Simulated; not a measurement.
**BHLYP/def2-SVP (core potential) run of SnHClOF2 (SMILES [OH][Sn]([F])([F])[Cl])**

What is the vertical singlet–triplet gap of SnHClOF2 at BHLYP/def2-SVP (core potential)? 

Program for the calculation: unnamed code.

119 further runs of the same task are left out: 1 that didn't finish, 118 set aside as unsound or not needed. Runs told in other sessions of the task aren't counted.

## 1. The system as given

The species is SnHClOF2 (6 atoms), meant as a singlet with charge 0. SMILES: `[OH][Sn]([F])([F])[Cl]`. The shape is that of a PBE0-D4/def2-TZVP optimisation. This is one conformer, not always the lowest.

Bond lengths: O1–Sn2 1.922 Å, Sn2–F3 1.884 Å, Sn2–F4 1.892 Å, Sn2–Cl5 2.279 Å, O1–H6 0.962 Å. Angles: O1–Sn2–F3 106.5°, O1–Sn2–F4 110.4°, O1–Sn2–Cl5 114.9°, F3–Sn2–F4 106.2°, F3–Sn2–Cl5 110.3°, F4–Sn2–Cl5 108.2°, Sn2–O1–H6 113.6°.

## 2. A single-point energy at BHLYP/def2-SVP (core potential)

Contents of molecule.yaml:

```yaml
crystal:
  periodic: [false, false, false]
  atoms:
    - {symbol: O, position_ang: [-0.464000, 0.283900, 1.476300]}
    - {symbol: Sn, position_ang: [0.252400, -0.175700, -0.247500]}
    - {symbol: F, position_ang: [1.982500, -0.856500, 0.056700]}
    - {symbol: F, position_ang: [-0.743300, -1.587100, -1.019700]}
    - {symbol: Cl, position_ang: [0.329400, 1.540600, -1.744400]}
    - {symbol: H, position_ang: [-1.315000, 0.730600, 1.432500]}
basis:
  gaussian:
    orbitals: def2-SVP
hamiltonian:
  xc: {name: BHLYP}
accuracy: high
output: {orbitals: {seedname: orbitals}}
```

Started as:

```console
dft run molecule.yaml --threads 1 --pin off --max-ram 3480MiB --events-out events.jsonl --progress --plain --runs-dir runs
```

Output:

```text
Warning: RAYON_NUM_THREADS=1 ignored (pool sized by the plan → 1); use --threads N
Functional definition: BHLYP
  name "BHLYP"
  parameter a = 0.5
  exchange = (1 - a)*b88_x + a*exact_x
  correlation = lyp_c
1947 factors; integrals over basis functions are off by at most 3.3e-9 eV
mean field evaluation 1: about -25832.0135 eV, gradient 6.1e1 eV
mean field evaluation 2: about -25827.5189 eV, gradient 8.1e1 eV
mean field evaluation 4: about -25838.4953 eV, gradient 2.7e0 eV
mean field evaluation 8: about -25838.7688 eV, gradient 3.6e-1 eV
mean field evaluation 16: about -25838.7691 eV, gradient 1.1e-4 eV
mean field -25838.76905739 eV, -949.5572487124 hartree, gradient 2.6e-8 eV, S^2 0.000000; 0 other end points of the search recorded, 0 dependent functions left out
reference -25838.76908398 eV, -949.5572496894 hartree; 33, 33 occupied and 58, 58 virtual orbitals, 1947 factors
Total energy: -25838.76908398 eV, -949.5572496894 hartree
```

Wall time 11 s (1 thread of Arm Neoverse V2, shared host); peak memory 0.34 GiB.

## 3. The triplet

Contents of job.yaml:

```yaml
crystal:
  periodic: [false, false, false]
  atoms:
    - symbol: O
      position_ang: [-0.464000, 0.283900, 1.476300]
    - symbol: Sn
      position_ang: [0.252400, -0.175700, -0.247500]
    - symbol: F
      position_ang: [1.982500, -0.856500, 0.056700]
    - symbol: F
      position_ang: [-0.743300, -1.587100, -1.019700]
    - symbol: Cl
      position_ang: [0.329400, 1.540600, -1.744400]
    - symbol: H
      position_ang: [-1.315000, 0.730600, 1.432500]
basis:
  gaussian: {orbitals: def2-SVP}
magnetization: {spin_polarized: true, initial_magnetization: 2}
hamiltonian: {xc: {name: BHLYP}}
accuracy: high
output: {orbitals: {seedname: orbitals}}
```

Started as:

```console
dft run job.yaml --threads 1 --pin off --max-ram 3480MiB --events-out events.jsonl --progress --plain --runs-dir runs
```

Output:

```text
Warning: RAYON_NUM_THREADS=1 ignored (pool sized by the plan → 1); use --threads N
[... 5 set-up lines as earlier in the session ...]
1947 factors; integrals over basis functions are off by at most 3.3e-9 eV
mean field evaluation 1: about -25823.6446 eV, gradient 4.8e1 eV
mean field evaluation 2: about -25800.1712 eV, gradient 8.8e1 eV
mean field evaluation 4: about -25832.5960 eV, gradient 4.3e0 eV
mean field evaluation 8: about -25832.7998 eV, gradient 1.2e0 eV
mean field evaluation 16: about -25833.2620 eV, gradient 2.4e-1 eV
mean field evaluation 32: about -25833.2199 eV, gradient 2.4e0 eV
mean field -25833.26351018 eV, -949.3549235843 hartree, gradient 2.6e-8 eV, S^2 2.010251; 6 other end points of the search recorded, 0 dependent functions left out
reference -25833.26353723 eV, -949.3549245782 hartree; 34, 32 occupied and 57, 59 virtual orbitals, 1947 factors
Total energy: -25833.26353723 eV, -949.3549245782 hartree
```

Run time: 32 s. Hardware: 1 thread of Arm Neoverse V2, shared host; peak memory 0.51 GiB.

## 4. Summary of results

At BHLYP/def2-SVP (core potential):

| quantity | value |
| --- | --- |
| singlet: total energy | -949.55725 Eh |
| singlet: HOMO energy | -11.35 eV |
| singlet: LUMO energy | -1.70 eV |
| singlet: HOMO–LUMO gap | 9.64 eV |
| triplet: total energy | -949.35492 Eh |
| triplet: HOMO energy (highest over α and β) | -5.64 eV |
| triplet: ⟨S²⟩ | 2.010 |
| vertical energy of the triplet above the singlet | 5.506 eV |

At this shape the triplet lies 5.51 eV (127 kcal/mol) above the singlet.
